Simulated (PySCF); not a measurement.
# C3H9As (trimethylarsine): levels of theory compared

Aim: a comparison of 3 runs (HF/STO-3G, B3LYP/6-31G*, PBE/6-31G**) of C3H9As (trimethylarsine). The job is set up through a Python script.

The results are computed with PySCF 2.14.0.

## 1. The molecule

C3H9As has 13 atoms, charge 0, and is taken as a singlet. SMILES: `C[As](C)C`. Geometry: relaxed at PBE0-D4/def2-TZVP.

Bond lengths: C1–As2 1.965 Å, As2–C3 1.965 Å, As2–C4 1.965 Å, C1–H5 1.091 Å, C1–H6 1.092 Å, C1–H7 1.091 Å, C3–H8 1.092 Å, C3–H9 1.091 Å, C3–H10 1.091 Å, C4–H11 1.091 Å, C4–H12 1.091 Å, C4–H13 1.092 Å. Some angles: C1–As2–C3 97.0°, C1–As2–C4 97.0°, C3–As2–C4 97.0°, As2–C1–H5 109.3°, As2–C1–H6 111.2°, As2–C1–H7 109.3°, As2–C3–H8 111.2°, As2–C3–H9 109.3°, As2–C3–H10 109.3°, As2–C4–H11 109.3°.

## 2. Energy and forces at HF/STO-3G (run 1)

The input, start.xyz:

```xyz
13
C3H9As
C     -0.578820     1.430200    -0.712790
As     0.598620    -0.138390    -0.831370
C      1.408560     0.036190     0.950320
C     -0.748800    -1.485090    -0.349960
H      0.022340     2.338700    -0.772010
H     -1.142220     1.430610     0.222580
H     -1.274840     1.424070    -1.552920
H      0.645290     0.175720     1.718620
H      1.985860    -0.862000     1.174550
H      2.087030     0.890550     0.956780
H     -0.256340    -2.442970    -0.176020
H     -1.450900    -1.605410    -1.176320
H     -1.295780    -1.192150     0.548560
```

The input, calc.py:

```python
import pyscf.grad
from pyscf import gto, scf

mol = gto.Mole()
mol.atom = 'start.xyz'
mol.verbose = 4
mol.max_memory = 1860
mol.charge = 0
mol.basis = 'sto-3g'
mol.build()

myscf = scf.RHF(mol)
myscf.conv_tol = 1e-10
myscf.kernel()
if not myscf.converged:
    myscf = myscf.newton().run(myscf.mo_coeff, myscf.mo_occ)

energy = myscf.e_tot
print('E = %.10f Eh' % energy)
grad = myscf.Gradients().kernel()
dip = myscf.dip_moment()
pop, q = myscf.mulliken_pop()
```

Launch:

```bash
$ OMP_NUM_THREADS=1 python calc.py
```

The program printed:

```text
PySCF version 2.14.0

[... 63 lines left out ...]
converged SCF energy = -2326.77886487202
[... 12 lines left out ...]
Dipole moment(X, Y, Z, Debye): -0.40956,  0.09466,  0.56872
[... 17 lines left out ...]
pop of  1 As 4py          0.79381
pop of  1 As 4pz          1.15689
pop of  1 As 3dxy         1.99383
pop of  1 As 3dyz         1.99915
pop of  1 As 3dz^2        1.99552
pop of  1 As 3dxz         1.99752
pop of  1 As 3dx2-y2      1.99935
pop of  2 C 1s            1.99231
pop of  2 C 2s            1.23728
pop of  2 C 2px           1.02845
pop of  2 C 2py           1.01564
pop of  2 C 2pz           1.04554
pop of  3 C 1s            1.99231
pop of  3 C 2s            1.23728
pop of  3 C 2px           1.03329
pop of  3 C 2py           1.04507
pop of  3 C 2pz           1.01127
pop of  4 H 1s            0.94343
pop of  5 H 1s            0.94661
pop of  6 H 1s            0.94344
pop of  7 H 1s            0.94661
pop of  8 H 1s            0.94344
pop of  9 H 1s            0.94344
pop of  10 H 1s           0.94344
pop of  11 H 1s           0.94343
pop of  12 H 1s           0.94661
 ** Mulliken atomic charges  **
charge of    0C =     -0.31923
charge of    1As =      0.45812
charge of    2C =     -0.31923
charge of    3C =     -0.31922
charge of    4H =      0.05657
charge of    5H =      0.05339
charge of    6H =      0.05656
charge of    7H =      0.05339
charge of    8H =      0.05656
charge of    9H =      0.05656
charge of   10H =      0.05656
charge of   11H =      0.05657
charge of   12H =      0.05339
```

It took 8.4 s on 1 thread of Intel Xeon at 2.50GHz (Skylake/Cascade Lake), shared host; peak memory 0.12 GiB.

## 3. Energy and gradient at B3LYP/6-31G(d) (spherical functions) (run 2)

The input, calc.py:

```python
# C[As](C)C
from pyscf import gto, dft

mol = gto.M(
    atom='''
C       -0.578820       1.430200      -0.712790
As       0.598620      -0.138390      -0.831370
C        1.408560       0.036190       0.950320
C       -0.748800      -1.485090      -0.349960
H        0.022340       2.338700      -0.772010
H       -1.142220       1.430610       0.222580
H       -1.274840       1.424070      -1.552920
H        0.645290       0.175720       1.718620
H        1.985860      -0.862000       1.174550
H        2.087030       0.890550       0.956780
H       -0.256340      -2.442970      -0.176020
H       -1.450900      -1.605410      -1.176320
H       -1.295780      -1.192150       0.548560
''',
    spin=0,
    charge=0,
    basis='6-31g*',
    max_memory=1860,
    verbose=4,
)

mf = dft.RKS(mol)
mf.xc = 'b3lyp'
mf.grids.level = 5
mf.conv_tol = 1e-10
mf.kernel()
if not mf.converged:
    mf = mf.newton().run(mf.mo_coeff, mf.mo_occ)

energy = mf.e_tot
print('E(%s) = %.9f' % ('B3LYP', energy))
grad = mf.nuc_grad_method().kernel()
dip = mf.dip_moment()
pop, q = mf.mulliken_pop()
```

Launch:

```bash
$ OMP_NUM_THREADS=1 python calc.py
```

The program printed:

```text
PySCF version 2.14.0

[... 79 lines left out ...]
converged SCF energy = -2355.36333305753
[... 13 lines left out ...]
Dipole moment(X, Y, Z, Debye): -0.71396,  0.16503,  0.99148
[... 67 lines left out ...]
pop of  3 C 3px           0.37002
pop of  3 C 3py           0.37091
pop of  3 C 3pz           0.35854
pop of  3 C 3dxy          0.00544
pop of  3 C 3dyz          0.00207
pop of  3 C 3dz^2         0.00500
pop of  3 C 3dxz          0.01039
pop of  3 C 3dx2-y2       0.00378
pop of  4 H 1s            0.52294
pop of  4 H 2s            0.31693
pop of  5 H 1s            0.52314
pop of  5 H 2s            0.32233
pop of  6 H 1s            0.52293
pop of  6 H 2s            0.31694
pop of  7 H 1s            0.52314
pop of  7 H 2s            0.32234
pop of  8 H 1s            0.52294
pop of  8 H 2s            0.31694
pop of  9 H 1s            0.52294
pop of  9 H 2s            0.31694
pop of  10 H 1s           0.52293
pop of  10 H 2s           0.31694
pop of  11 H 1s           0.52294
pop of  11 H 2s           0.31693
pop of  12 H 1s           0.52314
pop of  12 H 2s           0.32234
 ** Mulliken atomic charges  **
charge of    0C =     -0.56415
charge of    1As =      0.26813
charge of    2C =     -0.56415
charge of    3C =     -0.56416
charge of    4H =      0.16013
charge of    5H =      0.15452
charge of    6H =      0.16013
charge of    7H =      0.15452
charge of    8H =      0.16013
charge of    9H =      0.16012
charge of   10H =      0.16013
charge of   11H =      0.16013
charge of   12H =      0.15452
```

It took 97 s on 1 thread of Intel Xeon at 2.50GHz (Skylake/Cascade Lake), shared host; peak memory 0.91 GiB.

## 4. Energy and forces at PBE/6-31G(d,p) (spherical functions) (run 3)

The input, input.py:

```python
from pyscf import gto, dft

molecule = gto.M(
    atom=[
    ('C', (-0.578820, 1.430200, -0.712790)),
    ('As', (0.598620, -0.138390, -0.831370)),
    ('C', (1.408560, 0.036190, 0.950320)),
    ('C', (-0.748800, -1.485090, -0.349960)),
    ('H', (0.022340, 2.338700, -0.772010)),
    ('H', (-1.142220, 1.430610, 0.222580)),
    ('H', (-1.274840, 1.424070, -1.552920)),
    ('H', (0.645290, 0.175720, 1.718620)),
    ('H', (1.985860, -0.862000, 1.174550)),
    ('H', (2.087030, 0.890550, 0.956780)),
    ('H', (-0.256340, -2.442970, -0.176020)),
    ('H', (-1.450900, -1.605410, -1.176320)),
    ('H', (-1.295780, -1.192150, 0.548560)),
],
    verbose=4,
    max_memory=1860,
    spin=0,
    basis='6-31g**',
)

mf = dft.RKS(molecule)
mf.xc = 'pbe'
mf.grids.level = 5
mf.conv_tol = 1e-10
mf.kernel()
if not mf.converged:
    mf = mf.newton().run(mf.mo_coeff, mf.mo_occ)

e_tot = mf.e_tot
print('E = %.10f Eh' % e_tot)
grad = mf.nuc_grad_method().kernel()
mf.analyze()
```

Launch:

```bash
$ OMP_NUM_THREADS=1 python input.py
```

The program printed:

```text
PySCF version 2.14.0

[... 102 lines left out ...]
Two-electron Energy =                 1207.345468937728356
[... 12 lines left out ...]
MO #9   energy= -6.71947919453031  occ= 2
[... 10 lines left out ...]
MO #20  energy= -0.610727919688604 occ= 2
[... 10 lines left out ...]
MO #31  energy= 0.0286667417971131 occ= 0
[... 10 lines left out ...]
MO #42  energy= 0.173617826423333  occ= 0
[... 10 lines left out ...]
MO #53  energy= 0.614273020307571  occ= 0
[... 10 lines left out ...]
MO #64  energy= 0.853006416010871  occ= 0
[... 10 lines left out ...]
MO #75  energy= 1.39045296895414   occ= 0
[... 10 lines left out ...]
MO #86  energy= 2.01921376212794   occ= 0
[... 10 lines left out ...]
MO #97  energy= 2.55646054388735   occ= 0
[... 10 lines left out ...]
MO #108 energy= 3.1217427501337    occ= 0
[... 10 lines left out ...]
MO #119 energy= 3.95151492067869   occ= 0
[... 96 lines left out ...]
pop of  8 H 1s            0.87322
pop of  8 H 2s            0.00657
pop of  8 H 2px           0.00018
pop of  8 H 2py           0.00036
pop of  8 H 2pz           0.00008
pop of  9 H 1s            0.87322
pop of  9 H 2s            0.00657
pop of  9 H 2px           0.00024
pop of  9 H 2py           0.00033
pop of  9 H 2pz           0.00006
pop of  10 H 1s           0.87322
pop of  10 H 2s           0.00657
pop of  10 H 2px          0.00014
pop of  10 H 2py          0.00045
pop of  10 H 2pz          0.00003
pop of  11 H 1s           0.87322
pop of  11 H 2s           0.00657
pop of  11 H 2px          0.00026
pop of  11 H 2py          0.00005
pop of  11 H 2pz          0.00031
pop of  12 H 1s           0.88512
pop of  12 H 2s           0.00710
pop of  12 H 2px          0.00018
pop of  12 H 2py          0.00009
pop of  12 H 2pz          0.00037
 ** Mulliken atomic charges  **
charge of    0C =     -0.48037
charge of    1As =      0.40214
charge of    2C =     -0.48038
charge of    3C =     -0.48037
charge of    4H =      0.11960
charge of    5H =      0.10714
charge of    6H =      0.11959
charge of    7H =      0.10714
charge of    8H =      0.11960
charge of    9H =      0.11960
charge of   10H =      0.11960
charge of   11H =      0.11960
charge of   12H =      0.10714
Dipole moment(X, Y, Z, Debye): -0.75943,  0.17553,  1.05460
```

It took 2.2 min on 1 thread of Intel Xeon at 2.50GHz (Skylake/Cascade Lake), shared host; peak memory 1.2 GiB.

## 5. All runs side by side

| run | level | integration grid | energy (Eh) | dipole moment (D) | HOMO energy (eV) | LUMO energy (eV) | wall time |
| --- | --- | --- | --- | --- | --- | --- | --- |
| 1 | HF/STO-3G | – | -2326.778865 | 0.71 | -6.88 | 11.23 | 8.4 s |
| 2 | B3LYP/6-31G* (spherical functions) | 5 | -2355.363333 | 1.23 | -6.08 | 1.41 | 97 s |
| 3 | PBE/6-31G** (spherical functions) | 5 | -2354.813147 | 1.31 | -5.18 | 0.78 | 2.2 min |

## 6. Summary of results

```
                       quantity           value
            run 3: total energy  -2354.81315 Eh
           run 3: dipole moment          1.31 D
             run 3: HOMO energy        -5.18 eV
             run 3: LUMO energy         0.78 eV
           run 3: HOMO–LUMO gap         5.96 eV
run 3: largest force on an atom      0.717 eV/Å
```

In words: The dipole moment (its size) runs from 0.71 D (HF/STO-3G) to 1.31 D (PBE/6-31G**). The two ends differ in method and basis. The HOMO–LUMO gap runs from 5.96 eV (PBE/6-31G**) to 18.11 eV (HF/STO-3G). Totals of different functionals can't be ranked against each other. In run 1 the basis is minimal, so the values are rough. All runs together took 3.9 min, the longest 2.2 min.
